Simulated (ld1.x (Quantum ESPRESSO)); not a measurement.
# Hg: generating and testing an ultrasoft potential

Do these settings give a usable potential? It is generated, then checked for transferability, scattering, ghosts and hardness.

The numbers are computed with ld1.x (Quantum ESPRESSO) 7.5 (LDA (PW92), scalar-relativistic, spin-unpolarised reference atom).

**1. Settings**

Typed settings, in words:

| Property | Result |
| --- | --- |
| element | mercury (Hg, Z = 80) |
| type | ultrasoft |
| frozen core | [Kr] 4d10 4f14 |
| valence charge | 20 |
| reference configuration | 5s2 5p6 5d10 6s0 6p0 (charge +2) |
| partial waves | 5s (bound): rcut 1.35, rcutus 1.75 bohr; 6s (bound, empty): rcut 1.35, rcutus 1.75 bohr; 5p (bound): rcut 1.60, rcutus 1.75 bohr; 6p (bound, empty): rcut 1.60, rcutus 1.75 bohr; 5d (bound): rcut 1.05, rcutus 1.40 bohr; 5d channel at -0.15 Ry: rcut 1.05, rcutus 1.40 bohr |
| local potential | all-electron potential smoothed inside 1.35 bohr (lloc = -1) |
| core correction | not asked for |
| augmentation charge | PSQ, inside the norm-conserving radii |

**2. Generation**

File Hg.in:

```
 &input
   title='Hg', zed=80., rel=1, dft='PW', iswitch=3,
   config='[Xe] 4f14 5d10 6s0 6p0',
   nld=3, rlderiv=1.90, eminld=-12.0, emaxld=5.0, deld=0.04
 /
 &inputp
   pseudotype=3, tm=.true., lloc=-1, rcloc=1.35,
   nlcc=.false.,
   which_augfun='PSQ', rmatch_augfun_nc=.true.,
   file_pseudopw='Hg.UPF', file_wfcaegen='ae.wfc', file_wfcncgen='nc.wfc', file_beta='beta', file_chi='chi', file_wfcusgen='us.wfc'
 /
6
5S  1  0   2.00   0.00  1.35  1.75  0.0
6S  2  0   0.00   0.00  1.35  1.75  0.0
5P  2  1   6.00   0.00  1.60  1.75  0.0
6P  3  1   0.00   0.00  1.60  1.75  0.0
5D  3  2  10.00   0.00  1.05  1.40  0.0
5D  3  2   0.00  -0.15  1.05  1.40  0.0
 &test
   configts(1)='5s2 5p6 5d10 6s0 6p0'
 /
```

Run with:

```
ld1.x < Hg.in > Hg.out
```

What the program wrote to Hg.out (without the banner and most projector matrices):

```text
     Program LD1 v.7.5
     --------------------------- All-electron run ----------------------------

     Hg
     scalar relativistic calculation

     atomic number is 80.00
     dft =PW   lsd =0 sic =0 latt =0  beta=0.20 tr2=1.0E-14
     Exchange-correlation= PW
                           (   1   4   0   0   0   0   0)
     mesh =1279 r(mesh) =  98.78773 a.u. xmin = -7.00 dx = 0.01250
     1 Ry =  13.60569312 eV, c = 137.03599908

     n l     nl                  e(Ry)          e(Ha)          e(eV)
     1 0     1S 1( 2.00)     -6110.7685     -3055.3842    -83141.2406
     2 0     2S 1( 2.00)     -1084.2779      -542.1390    -14752.3524
     2 1     2P 1( 6.00)      -935.4271      -467.7136    -12727.1344
     3 0     3S 1( 2.00)      -258.3581      -129.1790     -3515.1410
     3 1     3P 1( 6.00)      -215.3653      -107.6827     -2930.1945
     4 0     4S 1( 2.00)       -57.8609       -28.9304      -787.2375
     4 1     4P 1( 6.00)       -43.7636       -21.8818      -595.4342
     3 2     3D 1(10.00)      -170.0926       -85.0463     -2314.2281
     5 0     5S 1( 2.00)       -10.1335        -5.0668      -137.8737
     5 1     5P 1( 6.00)        -6.3289        -3.1645       -86.1095
     4 2     4D 1(10.00)       -27.0452       -13.5226      -367.9680
     4 3     4F 1(14.00)        -8.4973        -4.2486      -115.6114
     5 2     5D 1(10.00)        -2.1370        -1.0685       -29.0751
     6 0     6S 1( 0.00)        -1.7478        -0.8739       -23.7801
     6 1     6P 1( 0.00)        -1.1067        -0.5534       -15.0577

     final scf error:  4.5E-15 reached in  23 iterations

     Etot =  -39221.711551 Ry,  -19610.855775 Ha, -533638.571119 eV

     Ekin =   44030.564891 Ry,   22015.282446 Ha,  599066.353943 eV
     Encl =  -97631.306370 Ry,  -48815.653185 Ha,-1328341.593667 eV
     Eh   =   15097.187690 Ry,    7548.593845 Ha,  205407.702736 eV
     Exc  =    -718.157763 Ry,    -359.078881 Ha,   -9771.034131 eV

     normalization and overlap integrals

     s(1S/1S) =  1.000000  <r> =   0.0166  <r2> =    0.0004  r(max) =   0.0102
     s(2S/2S) =  1.000000  <r> =   0.0700  <r2> =    0.0058  r(max) =   0.0589
     s(2P/2P) =  1.000000  <r> =   0.0633  <r2> =    0.0049  r(max) =   0.0488
     s(3S/3S) =  1.000000  <r> =   0.1808  <r2> =    0.0374  r(max) =   0.1662
     s(3P/3P) =  1.000000  <r> =   0.1822  <r2> =    0.0385  r(max) =   0.1662
     s(4S/4S) =  1.000000  <r> =   0.3994  <r2> =    0.1801  r(max) =   0.3746
     s(4P/4P) =  1.000000  <r> =   0.4258  <r2> =    0.2060  r(max) =   0.3938
     s(3D/3D) =  1.000000  <r> =   0.1651  <r2> =    0.0319  r(max) =   0.1361
     s(5S/5S) =  1.000000  <r> =   0.9006  <r2> =    0.9100  r(max) =   0.8232
     s(5P/5P) =  1.000000  <r> =   1.0383  <r2> =    1.2190  r(max) =   0.9328
     s(4D/4D) =  1.000000  <r> =   0.4492  <r2> =    0.2331  r(max) =   0.4037
     s(4F/4F) =  1.000000  <r> =   0.4826  <r2> =    0.2811  r(max) =   0.3653
     s(5D/5D) =  1.000000  <r> =   1.4432  <r2> =    2.4372  r(max) =   1.1537
     s(6S/6S) =  1.000000  <r> =   2.3549  <r2> =    6.2184  r(max) =   2.0761
     s(6P/6P) =  1.000000  <r> =   2.9892  <r2> =   10.0511  r(max) =   2.5999

     ------------------------ End of All-electron run ------------------------

     --------------------- Generating US pseudopotential ---------------------

      Generating local potential from pseudized AE potential:
      Matching radius rcloc =   1.3500

      Local pseudo, rcloc= 1.340 Estimated cut-off energy=    13.61 Ry
      Wfc-us  5S rcutus= 1.765  Estimated cut-off energy=    18.83 Ry
      Wfc-us  6S rcutus= 1.765  Estimated cut-off energy=    38.35 Ry
      Wfc-us  5P rcutus= 1.765  Estimated cut-off energy=    28.04 Ry
      Wfc-us  6P rcutus= 1.765  Estimated cut-off energy=    52.38 Ry
      Wfc-us  5D rcutus= 1.409  Estimated cut-off energy=    57.34 Ry
      Wfc-us  5D rcutus= 1.409  Estimated cut-off energy=    63.37 Ry

     Q pseudized with Bessel functions
     Expected ecutrho=     349.6917 due to l1=  2   l2=  2

     ------------------- End of pseudopotential generation -------------------

     [... the all-electron block is printed once more ...]


     Computing logarithmic derivative in   1.89031
     Computing logarithmic derivative in   1.89031
     Computing the partial wave expansion
     R is outside the sphere for l=    0 j= 0.00
     R is outside the sphere for l=    0 j= 0.00
     R is outside the sphere for l=    1 j= 0.00
     R is outside the sphere for l=    1 j= 0.00
     R is outside the sphere for l=    2 j= 0.00
     R is outside the sphere for l=    2 j= 0.00

     ---------------------- Testing the pseudopotential ----------------------

     Hg
     scalar relativistic calculation

     atomic number is 80.00   valence charge is 20.00
     dft =PW   lsd =0 sic =0 latt =0  beta=0.20 tr2=1.0E-14
     mesh =1279 r(mesh) =  98.78773 xmin = -7.00 dx = 0.01250

     n l     nl             e AE (Ry)        e PS (Ry)    De AE-PS (Ry)
     1 0     5S   1( 2.00)      -10.13353      -10.13353       -0.00000
     2 1     5P   1( 6.00)       -6.32893       -6.32893       -0.00000
     3 2     5D   1(10.00)       -2.13698       -2.13699        0.00001
     2 0     6S   1( 0.00)       -1.74780       -1.74781        0.00000
     3 1     6P   1( 0.00)       -1.10672       -1.10671       -0.00001

     eps = 5.7E-16  iter =  4

     Etot =  -39221.711551 Ry,  -19610.855775 Ha, -533638.571119 eV
     Etotps =  -308.837614 Ry,    -154.418807 Ha,   -4201.949796 eV

     Ekin =      92.799067 Ry,      46.399533 Ha,    1262.595621 eV
     Encl =    -649.554675 Ry,    -324.777338 Ha,   -8837.641581 eV
     Ehrt =     237.385392 Ry,     118.692696 Ha,    3229.792796 eV
     Ecxc =     -26.012276 Ry,     -13.006138 Ha,    -353.915050 eV
     Epseu=      36.544880 Ry,      18.272440 Ha,     497.218418 eV

     ---------------------- End of pseudopotential test ----------------------
```

Wall time 4.7 s (1 thread of Intel Xeon 6975P-C, shared host). (Generation and the later configuration tests together.)

All-electron and pseudo partial waves u(r) = r·R(r), from the program's wave files:

| r (bohr) | 6s AE | 6s PS | 5s AE | 5s PS |
| --- | --- | --- | --- | --- |
| 0.088 | 0.0519 | 0.3053 | 0.1451 | 0.2117 |
| 0.175 | 0.0935 | 0.5836 | 0.2774 | 0.4126 |
| 0.262 | -0.1907 | 0.8176 | -0.5327 | 0.5974 |
| 0.350 | -0.2221 | 0.9926 | -0.6679 | 0.7612 |
| 0.438 | -0.0435 | 1.0946 | -0.2139 | 0.8958 |
| 0.525 | 0.1677 | 1.1202 | 0.3717 | 0.9963 |
| 0.612 | 0.3167 | 1.0740 | 0.8449 | 1.0623 |
| 0.700 | 0.3773 | 0.9636 | 1.1370 | 1.0937 |
| 0.788 | 0.3567 | 0.8031 | 1.2575 | 1.0909 |
| 0.875 | 0.2788 | 0.6118 | 1.2539 | 1.0581 |
| 0.962 | 0.1657 | 0.4049 | 1.1731 | 0.9996 |
| 1.050 | 0.0346 | 0.1958 | 1.0501 | 0.9201 |
| 1.138 | -0.0996 | -0.0002 | 0.9113 | 0.8264 |
| 1.225 | -0.2264 | -0.1720 | 0.7747 | 0.7260 |
| 1.312 | -0.3420 | -0.3173 | 0.6476 | 0.6239 |
| 1.400 | -0.4445 | -0.4367 | 0.5333 | 0.5242 |
| 1.487 | -0.5306 | -0.5299 | 0.4356 | 0.4332 |
| 1.575 | -0.6022 | -0.6030 | 0.3520 | 0.3518 |
| 1.662 | -0.6582 | -0.6585 | 0.2834 | 0.2834 |
| 1.750 | -0.7013 | -0.7013 | 0.2263 | 0.2263 |
| 1.838 | -0.7319 | -0.7319 | 0.1798 | 0.1798 |
| 1.925 | -0.7513 | -0.7513 | 0.1427 | 0.1427 |
| 2.012 | -0.7612 | -0.7612 | 0.1129 | 0.1129 |
| 2.100 | -0.7630 | -0.7630 | 0.0888 | 0.0888 |
| 2.188 | -0.7577 | -0.7577 | 0.0697 | 0.0697 |
| 2.275 | -0.7466 | -0.7466 | 0.0547 | 0.0547 |

(Continued in part 2 of 2.)
